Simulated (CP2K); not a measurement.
# B2H4F2 (diborane 1,2-di F) at AM1

What is the vertical singlet–triplet gap of B2H4F2 (diborane 1,2-di F) at AM1? 

Program for the calculation: CP2K 2026.2.

5 further runs of the same task are left out: 1 that didn't finish, 4 set aside as unsound or not needed.

## (1) The structure to begin with

The species is B2H4F2 (8 atoms), meant as a singlet with charge 0. Geometry: relaxed at GFN2-xTB.

Bond lengths: B1–F2 1.333 Å, B1–B5 1.872 Å, B5–F6 1.333 Å, B1–H3 1.172 Å, H4–B5 1.343 Å, B5–H7 1.172 Å, B1–H8 1.344 Å. Some angles: F2–B1–B5 120.6°, B1–B5–F6 120.6°, F2–B1–H3 117.4°, F2–B1–H8 111.4°, B5–B1–H8 46.7°, H3–B1–B5 122.0°, B1–B5–H4 46.7°, B1–B5–H7 121.9°, F6–B5–H7 117.5°, H4–B5–F6 111.4°.

## (2) The energy at AM1

The input, molecule.pdb:

```
HETATM    1 B    MOL A   1       0.900   0.136   0.221  1.00  0.00           B
HETATM    2 F    MOL A   1       1.577  -0.870   0.775  1.00  0.00           F
HETATM    3 H    MOL A   1       1.469   1.149   0.065  1.00  0.00           H
HETATM    4 H    MOL A   1      -0.279   0.345   0.872  1.00  0.00           H
HETATM    5 B    MOL A   1      -0.902  -0.070  -0.243  1.00  0.00           B
HETATM    6 F    MOL A   1      -1.524  -1.233  -0.049  1.00  0.00           F
HETATM    7 H    MOL A   1      -1.518   0.797  -0.736  1.00  0.00           H
HETATM    8 H    MOL A   1       0.277  -0.254  -0.904  1.00  0.00           H
END
```

The input, gas.inp:

```
&GLOBAL
 PROJECT_NAME gas
 RUN_TYPE ENERGY
 PRINT_LEVEL MEDIUM
&END GLOBAL

&FORCE_EVAL
 METHOD Quickstep
 &DFT
  ! Quickstep
  &QS
   METHOD AM1
   EPS_DEFAULT 1.0E-10
   &SE
    &COULOMB
     CUTOFF [angstrom] 50
     RC_RANGE [angstrom] 0
    &END COULOMB
    &EXCHANGE
     CUTOFF [angstrom] 50
     RC_RANGE [angstrom] 0
    &END EXCHANGE
   &END SE
  &END QS
  &POISSON
   PERIODIC NONE
   POISSON_SOLVER ANALYTIC
  &END POISSON
  &SCF
   SCF_GUESS ATOMIC
   EPS_SCF 1.0E-06
   MAX_SCF 80
   ADDED_MOS 8
   &DIAGONALIZATION
    ALGORITHM STANDARD
   &END DIAGONALIZATION
   &MIXING
    METHOD DIRECT_P_MIXING
    ALPHA 0.4
   &END MIXING
  &END SCF
  &PRINT
   &MOMENTS
    PERIODIC F
    REFERENCE COM
    MAX_MOMENT 1
   &END MOMENTS
   &MO ON
    ENERGIES T
    OCCUPATION_NUMBERS T
    NDIGITS 6
    &EACH
     QS_SCF 0
    &END EACH
    ADD_LAST NUMERIC
   &END MO
   &HIRSHFELD OFF
   &END HIRSHFELD
  &END PRINT
 &END DFT
 &SUBSYS
  ! box in angstrom
  &CELL
   ABC 11.1 10.4 9.8
   PERIODIC NONE
  &END CELL
  &TOPOLOGY
   COORD_FILE_NAME molecule.pdb
   COORD_FILE_FORMAT PDB
   CONN_FILE_FORMAT OFF
   &CENTER_COORDINATES
   &END CENTER_COORDINATES
  &END TOPOLOGY
 &END SUBSYS
&END FORCE_EVAL
```

On the command line:

```bash
$ OMP_NUM_THREADS=1 cp2k.psmp -i gas.inp > gas.out 2>&1
```

Output, cut to the lines that bear on the results:

```text
CP2K| version string:                                       CP2K version 2026.2
[...]
 GLOBAL| Method name                                                        CP2K
[...]
 GLOBAL| Run type                                                         ENERGY
[...]
                             - Atoms:                                          8
[...]
                             - Spherical basis functions:                     20
[...]
 Number of electrons:                                                         24
[...]
     1 P_Mix/Diag. 0.40E+00    0.0     0.69448689       -37.7567405638 -3.78E+01
[...]
    15 DIIS/Diag.  0.19E-06    0.0     0.00000053       -42.9069478805 -2.32E-11
  *** SCF run converged in    15 steps ***
  Core-core repulsion energy [eV]:                           1361.22261870387069
  Core Hamiltonian energy [eV]:                             -1908.58404618637564
  Two-electron integral energy [eV]:                        -1240.39200281210901
  Electronic energy [eV]:                                   -2528.78004759243004
  Total energy [eV]:                                        -1167.55742888855934
  Atomic reference energy [eV]:                              1160.04614220676694
  Heat of formation [kcal/mol]:                              -173.21439952832418
[...]
 SE_DIPOLE| Moment [Debye]          0.04371071      -1.62963387       0.56010447
 SE_DIPOLE| Derivative [a.u.]       0.00000000       0.00000000       0.00000000
 ENERGY| Total FORCE_EVAL ( QS ) energy [hartree]            -42.906947880463960
[...]
```

It took 1.3 s on 1 thread of Intel Xeon Platinum 8488C (Sapphire Rapids), shared host; peak memory 0.19 GiB.

## (3) The triplet at the same level

molecule.pdb is that of step 2.

The input, run.inp:

```
&FORCE_EVAL
    METHOD QUICKSTEP
    &DFT
        MULTIPLICITY 3
        LSD T
        &QS
            METHOD AM1
            EPS_DEFAULT 1.0E-10
            &SE
                &COULOMB
                    CUTOFF [angstrom] 50
                    RC_RANGE [angstrom] 0
                &END COULOMB
                &EXCHANGE
                    CUTOFF [angstrom] 50
                    RC_RANGE [angstrom] 0
                &END EXCHANGE
            &END SE
        &END QS
        ! isolated system
        &POISSON
            PERIODIC NONE
            POISSON_SOLVER ANALYTIC
        &END POISSON
        &SCF
            SCF_GUESS ATOMIC
            EPS_SCF 1.0E-06
            MAX_SCF 80
            ADDED_MOS 2
            &DIAGONALIZATION
                ALGORITHM STANDARD
            &END DIAGONALIZATION
            &MIXING
                METHOD DIRECT_P_MIXING
                ALPHA 0.4
            &END MIXING
        &END SCF
        &PRINT
            &MOMENTS
                PERIODIC F
                REFERENCE COM
                MAX_MOMENT 1
            &END MOMENTS
            &MO ON
                ENERGIES T
                OCCUPATION_NUMBERS T
                NDIGITS 6
                &EACH
                    QS_SCF 0
                &END EACH
                ADD_LAST NUMERIC
            &END MO
            &HIRSHFELD OFF
            &END HIRSHFELD
        &END PRINT
    &END DFT
    ! atoms, cell and kinds
    &SUBSYS
        &CELL
            ABC 11.1 10.4 9.8
            PERIODIC NONE
        &END CELL
        &TOPOLOGY
            COORD_FILE_NAME molecule.pdb
            COORD_FILE_FORMAT PDB
            CONN_FILE_FORMAT OFF
            &CENTER_COORDINATES
            &END CENTER_COORDINATES
        &END TOPOLOGY
    &END SUBSYS
&END FORCE_EVAL

&GLOBAL
    PROJECT run
    RUN_TYPE ENERGY
    PRINT_LEVEL MEDIUM
&END GLOBAL
```

On the command line:

```bash
$ OMP_NUM_THREADS=1 cp2k.psmp -i run.inp > run.out 2>&1
```

Output, cut to the lines that bear on the results:

```text
CP2K| version string:                                       CP2K version 2026.2
[...]
 GLOBAL| Method name                                                        CP2K
[...]
 GLOBAL| Run type                                                         ENERGY
[...]
                             - Atoms:                                          8
[...]
                             - Spherical basis functions:                     20
[...]
 Number of electrons:                                                         13
[...]
     1 P_Mix/Diag. 0.40E+00    0.0     0.42087862       -37.7567405638 -3.78E+01
[...]
    24 DIIS/Diag.  0.10E-05    0.0     0.00000056       -42.7485477678 -5.92E-11
  *** SCF run converged in    24 steps ***
  Core-core repulsion energy [eV]:                           1361.22261870387069
  Core Hamiltonian energy [eV]:                             -1903.07572182164631
  Two-electron integral energy [eV]:                        -1242.78807900454058
  Electronic energy [eV]:                                   -2524.46976132391683
  Total energy [eV]:                                        -1163.24714262004591
  Atomic reference energy [eV]:                              1160.04614220676694
  Heat of formation [kcal/mol]:                               -73.81682898883955
[...]
 SE_DIPOLE| Moment [Debye]          0.03615923      -1.32226459       0.45165031
 SE_DIPOLE| Derivative [a.u.]       0.00000000       0.00000000       0.00000000
 ENERGY| Total FORCE_EVAL ( QS ) energy [hartree]            -42.748547767803942
[...]
```

Wall time 1.4 s (1 thread of Intel Xeon Platinum 8488C (Sapphire Rapids), shared host); peak memory 0.18 GiB.

## (4) What came out

At AM1:

```
                                        quantity            value
                           singlet: total energy     -42.90695 Eh
                          singlet: dipole moment           1.72 D
                            singlet: HOMO energy        -11.33 eV
                            singlet: LUMO energy          0.25 eV
                          singlet: HOMO–LUMO gap         11.58 eV
                      singlet: heat of formation  -173.2 kcal/mol
                           triplet: total energy     -42.74855 Eh
                          triplet: dipole moment           1.40 D
     triplet: HOMO energy (highest over α and β)         -7.13 eV
      triplet: LUMO energy (lowest over α and β)         -4.14 eV
                      triplet: heat of formation   -73.8 kcal/mol
vertical energy of the triplet above the singlet         4.310 eV
```

**Reading.** At this shape the triplet lies 4.31 eV (99 kcal/mol) above the singlet.
